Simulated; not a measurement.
# VH2: the cost of one run

Computed with an electronic-structure code (DFT PBE, scalar-relativistic, plane waves, PAW, unless a step's input says otherwise).

### Step 1. The system as given

Symmetry: Fm-3m, No. 225, cubic system. Conventional cell: a = 4.516 Å, b = 4.516 Å, c = 4.516 Å, α = 90.00°, β = 90.00°, γ = 90.00°. Ta (site symmetry m-3m) has 8 H at 1.96 Å as nearest neighbours. Around H (site symmetry -43m) lie 4 Ta at 1.96 Å.

As a file:

```cif
data_structure
_symmetry_space_group_name_H-M 'P 1'
_symmetry_Int_Tables_number 1
_cell_length_a 3.1933
_cell_length_b 3.1933
_cell_length_c 3.1933
_cell_angle_alpha 60.000
_cell_angle_beta 60.000
_cell_angle_gamma 60.000
_cell_volume 23.02
loop_
_atom_site_label
_atom_site_type_symbol
_atom_site_fract_x
_atom_site_fract_y
_atom_site_fract_z
_atom_site_occupancy
Ta1 Ta 0.00000 0.00000 0.00000 1
H1 H 0.75000 0.75000 0.75000 1
H2 H 0.25000 0.25000 0.25000 1
```

The structure comes from the Materials Project (structure only).

### Step 2. Substitution of an element, cell strained: Ta → V, first probe

Against the listed cell: V takes all sites of Ta, and lengths are scaled by 0.956 as a first guess of the size; strain xx, yy, zz, yz, xz, xy = +3.5, +3.5, +3.5, +0.0, +0.0, +0.0 %.

File input.yaml:

```yaml
crystal:
  lattice:
    - [0.0, 2.2344625719, 2.2344625719]
    - [2.2344625719, 0.0, 2.2344625719]
    - [2.2344625719, 2.2344625719, 0.0]
  atoms:
    - { symbol: V, position: [0.0, 0.0, 0.0], spin: 2.0 }
    - { symbol: H, position: [0.75, 0.75, 0.75] }
    - { symbol: H, position: [0.25, 0.25, 0.25] }
basis:
  ecutwfc: 420
kpoints:
  mp_grid: { grid: [8, 8, 8] }
hamiltonian:
  xc: pbe
scf:
  occupations: { method: gaussian, width: 0.1 }
  lower_state_search: "off"
output:
  forces: true
  stress: true
  eigenvalues: true
  populations: true
magnetization:
  spin_polarized: true
```

**Question.** How long does this run take on 1 thread of an Arm CPU, shared host, and how much memory does it need?

About 3.7 s, with a peak of 0.26 GiB.
